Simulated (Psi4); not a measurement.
# One shape, several levels: CH5Sb (SbH2Me)

Wanted: a comparison of 4 runs (HF/STO-3G, HF/def2-TZVP, CAM-B3LYP/3-21G, MP2/def2-SVPD) of CH5Sb (SbH2Me). 

The calculation is run with Psi4 1.11.

2 further runs of the same task are left out: 2 set aside as unsound or not needed.

## 1. The molecule

CH5Sb has 7 atoms, charge 0, and is taken as a singlet. As SMILES, `[H][Sb]([H])[CH3]`. The shape comes from GFN2-xTB, which is rough for such elements, and wasn't checked as a minimum.

Bond lengths: Sb1–C4 2.158 Å, Sb1–H2 1.697 Å, Sb1–H3 1.697 Å, C4–H5 1.084 Å, C4–H6 1.084 Å, C4–H7 1.084 Å. Angles: Sb1–C4–H5 109.6°, Sb1–C4–H6 110.3°, Sb1–C4–H7 109.6°, H2–Sb1–C4 92.2°, H3–Sb1–C4 92.2°, H5–C4–H6 109.3°, H5–C4–H7 108.7°, H6–C4–H7 109.3°, H2–Sb1–H3 88.5°.

## 2. A single-point energy at HF/STO-3G (run 1)

The input, calc.inp:

```
memory 1600 MB

molecule {
  0 1
  Sb     0.481680     0.855550     1.018360
  H      1.866950     0.859560     0.037930
  H     -0.182310     2.048230     0.009780
  C     -0.424670    -0.735470    -0.124450
  H      0.063880    -1.674370     0.109640
  H     -0.331280    -0.537570    -1.185660
  H     -1.474250    -0.815930     0.134400
  symmetry c1
}

set {
  puream true
  e_convergence 1e-09
  d_convergence 1e-08
  scf_type pk
}

result, w = energy('hf/STO-3G', return_wfn=True)
oeprop(w, 'LOWDIN_CHARGES', 'MULLIKEN_CHARGES', 'MAYER_INDICES')
print_variables()
```

On the command line:

```
$ psi4 calc.inp calc.out -n 1
```

calc.out:

```text
[...]
  Running in c1 symmetry.
[...]
  Nuclear repulsion =  149.718891126024772
[...]
  Multiplicity = 1
[...]
  Nalpha       = 31
  Nbeta        = 31
[...]
    Number of basis functions: 37
[...]
   @RHF iter   1: -6291.49179092441409   -3.62619e+00   1.10487e-02 DIIS/ADIIS
[...]
   @RHF iter   8: -6291.66849000372167   -1.18234e-11   7.03722e-09 DIIS
[...]
  @RHF Final Energy: -6291.66849000372167
   => Energetics <=
    Nuclear Repulsion Energy =            149.7188911260247721
    One-Electron Energy =               -8985.8288895393125131
    Two-Electron Energy =                2544.4415084095649036
    Total Energy =                      -6291.6684900037216721
[...]
 Multipole Moments:
 ------------------------------------------------------------------------------------
     Multipole            Electronic (a.u.)      Nuclear  (a.u.)        Total (a.u.)
 ------------------------------------------------------------------------------------
 L = 1.  Multiply by 2.5417464519 to convert [e a0] to [Debye]
 Dipole X            :          3.5633466           -3.5872724           -0.0239258
 Dipole Y            :          6.3235274           -6.3695246           -0.0459972
 Dipole Z            :          7.2829970           -7.4972772           -0.2142802
 Magnitude           :                                                    0.2204636
[...]
```

It took 1.4 s on 1 thread of Intel Xeon 6975P-C (Granite Rapids), shared host; peak memory 0.18 GiB.

## 3. Energy and gradient at HF/def2-TZVP (core potential) (run 2)

The input, ch5sb.xyz:

```xyz
7
CH5Sb
Sb     0.481680     0.855550     1.018360
H      1.866950     0.859560     0.037930
H     -0.182310     2.048230     0.009780
C     -0.424670    -0.735470    -0.124450
H      0.063880    -1.674370     0.109640
H     -0.331280    -0.537570    -1.185660
H     -1.474250    -0.815930     0.134400
```

The input, calc.py:

```python
import psi4

psi4.set_memory(1600000000)
psi4.set_num_threads(1)
psi4.core.set_output_file('psi4.out', False)

with open('ch5sb.xyz') as f:
    atoms = ''.join(f.readlines()[2:])
molecule = psi4.geometry('0 1\n' + atoms + 'symmetry c1\nno_reorient\nno_com')

psi4.set_options(dict(basis='def2-TZVP', reference='rhf', puream=True, e_convergence=1e-09, d_convergence=1e-08, scf_type='pk'))

e_tot, wfn = psi4.gradient("scf", molecule=molecule, return_wfn=True)
psi4.oeprop(wfn, "MAYER_INDICES", "MULLIKEN_CHARGES", "DIPOLE")
print('gradient / Eh bohr^-1')
print(e_tot.np.round(6))
print(f'energy = {wfn.energy():.10f} Eh')
```

On the command line:

```
$ python calc.py
```

psi4.out:

```text
[...]
    !!!  WARNING: ECP capability is in beta. Please check occupations closely.  !!!
[...]
  Running in c1 symmetry.
[...]
  Nuclear repulsion =   74.751963545535205
[...]
  Multiplicity = 1
[...]
  Nalpha       = 17
  Nbeta        = 17
[...]
    Number of basis functions: 111
[...]
   @RHF iter   1:  -279.84471768744919   -2.08289e+00   5.50912e-03 ADIIS/DIIS
[...]
   @RHF iter  12:  -280.03146157122615   -5.62750e-12   4.53324e-09 DIIS
[...]
    Orbital Energies [Eh]
    ---------------------
    Doubly Occupied:
       1A    -11.222817     2A     -6.508919     3A     -4.579618
       4A     -4.579041     5A     -4.573978     6A     -1.612253
       7A     -1.611236     8A     -1.605454     9A     -1.605417
      10A     -1.601417    11A     -0.945015    12A     -0.716295
      13A     -0.566882    14A     -0.565982    15A     -0.445656
      16A     -0.427618    17A     -0.344864
[...]
  @RHF Final Energy:  -280.03146157122615
   => Energetics <=
    Nuclear Repulsion Energy =             74.7519635455352045
    One-Electron Energy =                -622.5419220589152474
    Two-Electron Energy =                 267.7584969421538972
    Total Energy =                       -280.0314615712261457
[...]
  -Total Gradient:
     Atom            X                  Y                   Z
    ------   -----------------  -----------------  -----------------
       1       -0.000493528958    -0.000564933453     0.009440067729
       2       -0.004566505820     0.000633513158    -0.003544552894
       3        0.002909922431    -0.003699282005    -0.003550442165
       4        0.002530903785     0.004083238222    -0.000083971058
       5        0.000794023774    -0.000802469339     0.000151519517
       6       -0.000084990434     0.000063800654    -0.002712215662
       7       -0.001089824778     0.000286132762     0.000299594535
[...]
```

On the terminal:

```text
gradient / Eh bohr^-1
[[-4.940e-04 -5.650e-04  9.440e-03]
 [-4.567e-03  6.340e-04 -3.545e-03]
 [ 2.910e-03 -3.699e-03 -3.550e-03]
 [ 2.531e-03  4.083e-03 -8.400e-05]
 [ 7.940e-04 -8.020e-04  1.520e-04]
 [-8.500e-05  6.400e-05 -2.712e-03]
 [-1.090e-03  2.860e-04  3.000e-04]]
energy = -280.0314615712 Eh
```

Wall time 11 s (1 thread of Intel Xeon 6975P-C (Granite Rapids), shared host); peak memory 0.48 GiB.

## 4. Energy and forces at CAM-B3LYP/3-21G (run 3)

ch5sb.xyz is that of step 3.

The input, run.py:

```python
import numpy as np
from ase.calculators.psi4 import Psi4
from ase.io import read

a = read('ch5sb.xyz')
calc = Psi4(atoms=a, method='cam-b3lyp', basis='3-21G', memory='1600MB', num_threads=1, charge=0, multiplicity=1, label='psi4-calc')
calc.psi4.set_options({'puream': True, 'e_convergence': 1e-09, 'd_convergence': 1e-08, 'scf_type': 'pk', 'dft_radial_points': 99, 'dft_spherical_points': 590})
a.calc = calc

forces = a.get_forces()
print(f'energy: {a.get_potential_energy():.6f} eV')
print('forces / eV A^-1')
print(np.round(forces, 5))
```

On the command line:

```
$ python run.py
```

psi4-calc.dat:

```text
[...]
  Running in c1 symmetry.
[...]
  Nuclear repulsion =  149.718891126024772
[...]
  Multiplicity = 1
[...]
  Nalpha       = 31
  Nbeta        = 31
[...]
    Number of basis functions: 50
[...]
   @RKS iter   1: -6329.07820025886940   -2.53352e+00   1.19299e-02 DIIS/ADIIS
[...]
   @RKS iter   9: -6329.32833281749117   -1.81899e-11   4.84332e-09 DIIS
[...]
  @RKS Final Energy: -6329.32833281749117
   => Energetics <=
    Nuclear Repulsion Energy =            149.7188911260247721
    One-Electron Energy =               -9018.8435880507840920
    Two-Electron Energy =                2676.0865959312563973
    DFT Exchange-Correlation Energy =    -136.2902318239881936
    Empirical Dispersion Energy =           0.0000000000000000
    VV10 Nonlocal Energy =                  0.0000000000000000
    Total Energy =                      -6329.3283328174911730
[...]
  -Total Gradient:
     Atom            X                  Y                   Z
    ------   -----------------  -----------------  -----------------
       1        0.001602572614     0.002525512922    -0.012231314076
       2       -0.012655317929     0.000775240360     0.004674412889
       3        0.006875418026    -0.010551782213     0.004855170120
       4        0.000971615022     0.001381902789     0.000016198377
       5       -0.001684942989     0.004878993752    -0.000819040664
       6       -0.000095213691    -0.000166199224     0.004343825362
       7        0.004985275754     0.001154789883    -0.000842986539
[...]
```

On the terminal:

```text
energy: -172229.796539 eV
forces / eV A^-1
[[-0.08241 -0.12987  0.62896]
 [ 0.65076 -0.03986 -0.24037]
 [-0.35355  0.54259 -0.24966]
 [-0.04996 -0.07106 -0.00083]
 [ 0.08664 -0.25089  0.04212]
 [ 0.0049   0.00855 -0.22337]
 [-0.25635 -0.05938  0.04335]]
```

Wall time 8.7 s (1 thread of Intel Xeon 6975P-C (Granite Rapids), shared host); peak memory 0.64 GiB.

## 5. A single-point energy at MP2/def2-SVPD (core potential) (run 4)

The input, calc.dat:

```
memory 1.6 GB

molecule m {
  0 1
  Sb     0.481680     0.855550     1.018360
  H      1.866950     0.859560     0.037930
  H     -0.182310     2.048230     0.009780
  C     -0.424670    -0.735470    -0.124450
  H      0.063880    -1.674370     0.109640
  H     -0.331280    -0.537570    -1.185660
  H     -1.474250    -0.815930     0.134400
  symmetry c1
}

set basis def2-SVPD
set puream true
set e_convergence 1e-09
set d_convergence 1e-08
set scf_type pk
set num_frozen_docc 5
set mp2_type conv

E, wfn = energy("mp2", return_wfn=True)
print_variables()
```

On the command line:

```
$ psi4 -i calc.dat -o calc.out -n 1
```

calc.out:

```text
[...]
    !!!  WARNING: ECP capability is in beta. Please check occupations closely.  !!!
[...]
  Running in c1 symmetry.
[...]
  Nuclear repulsion =   74.751963545535205
[...]
  Multiplicity = 1
[...]
  Nalpha       = 17
  Nbeta        = 17
[...]
    Number of basis functions: 92
[...]
   @RHF iter   1:  -279.82969033863588   -1.75922e+00   5.39793e-03 DIIS/ADIIS
[...]
   @RHF iter  11:  -279.97750889591663   -9.09495e-12   3.90881e-09 DIIS
[...]
  @RHF Final Energy:  -279.97750889591663
   => Energetics <=
    Nuclear Repulsion Energy =             74.7519635455352045
    One-Electron Energy =                -622.3485680751746258
    Two-Electron Energy =                 267.6190956337227931
    Total Energy =                       -279.9775088959166283
[...]
 Multipole Moments:
 ------------------------------------------------------------------------------------
     Multipole            Electronic (a.u.)      Nuclear  (a.u.)        Total (a.u.)
 ------------------------------------------------------------------------------------
 L = 1.  Multiply by 2.5417464519 to convert [e a0] to [Debye]
 Dipole X            :          8.5691989           -8.7122646           -0.1430656
 Dipole Y            :         15.1456373          -15.3930765           -0.2474391
 Dipole Z            :         15.0149372          -15.0715766           -0.0566393
 Magnitude           :                                                    0.2913793
[...]
	SCS-MP2 Total Energy (a.u.)        :  -280.27499973980520
	SOS-MP2 Total Energy (a.u.)        :  -280.25367989506623
	SCSN-MP2 Total Energy (a.u.)       :  -280.09007767613861
[...]
	SOS-PI-MP2 Total Energy (a.u.)     :  -280.29970839492449
[...]
	MP2 Total Energy (a.u.)            :  -280.27161092942498
[...]
```

Wall time 4.2 s (1 thread of Intel Xeon 6975P-C (Granite Rapids), shared host); peak memory 0.49 GiB.

## 6. The series

```tsv
run	level	task	core potential	energy (Eh)	dipole moment (D)	HOMO energy (eV)	LUMO energy (eV)	wall time
1	HF/STO-3G	energy	none	-6291.668490	0.56	-6.70	9.10	1.4 s
2	HF/def2-TZVP (core potential)	gradient	def2	-280.031462	0.73	-9.38	2.31	11 s
3	CAM-B3LYP/3-21G	gradient	none	-6329.328333	0.77	-8.01	1.32	8.7 s
4	MP2/def2-SVPD (core potential)	energy	def2	-280.271611	–	-9.34	2.13	4.2 s
```

## 7. Outcome

```
                                          quantity          value
                               run 4: total energy  -280.27161 Eh
        run 4: HOMO energy (Hartree–Fock orbitals)       -9.34 eV
        run 4: LUMO energy (Hartree–Fock orbitals)        2.13 eV
      run 4: HOMO–LUMO gap (Hartree–Fock orbitals)       11.47 eV
run 4: correlation energy (5 core orbitals frozen)     -294.1 mEh
```

In words: Over runs 1, 2, 3 the dipole moment (its size) runs from 0.56 D (HF/STO-3G) to 0.77 D (CAM-B3LYP/3-21G). The two ends differ in method and basis. Over runs 1, 2, 3 the HOMO–LUMO gap runs from 9.32 eV (CAM-B3LYP/3-21G) to 15.79 eV (HF/STO-3G). Some runs of one species differ in core potentials or relativity; totals across that change don't compare. In run 1 the basis is minimal, so the values are rough. In runs 1, 3 relativity is left out where basis or elements ask for it. All runs together took 25 s, the longest 11 s.
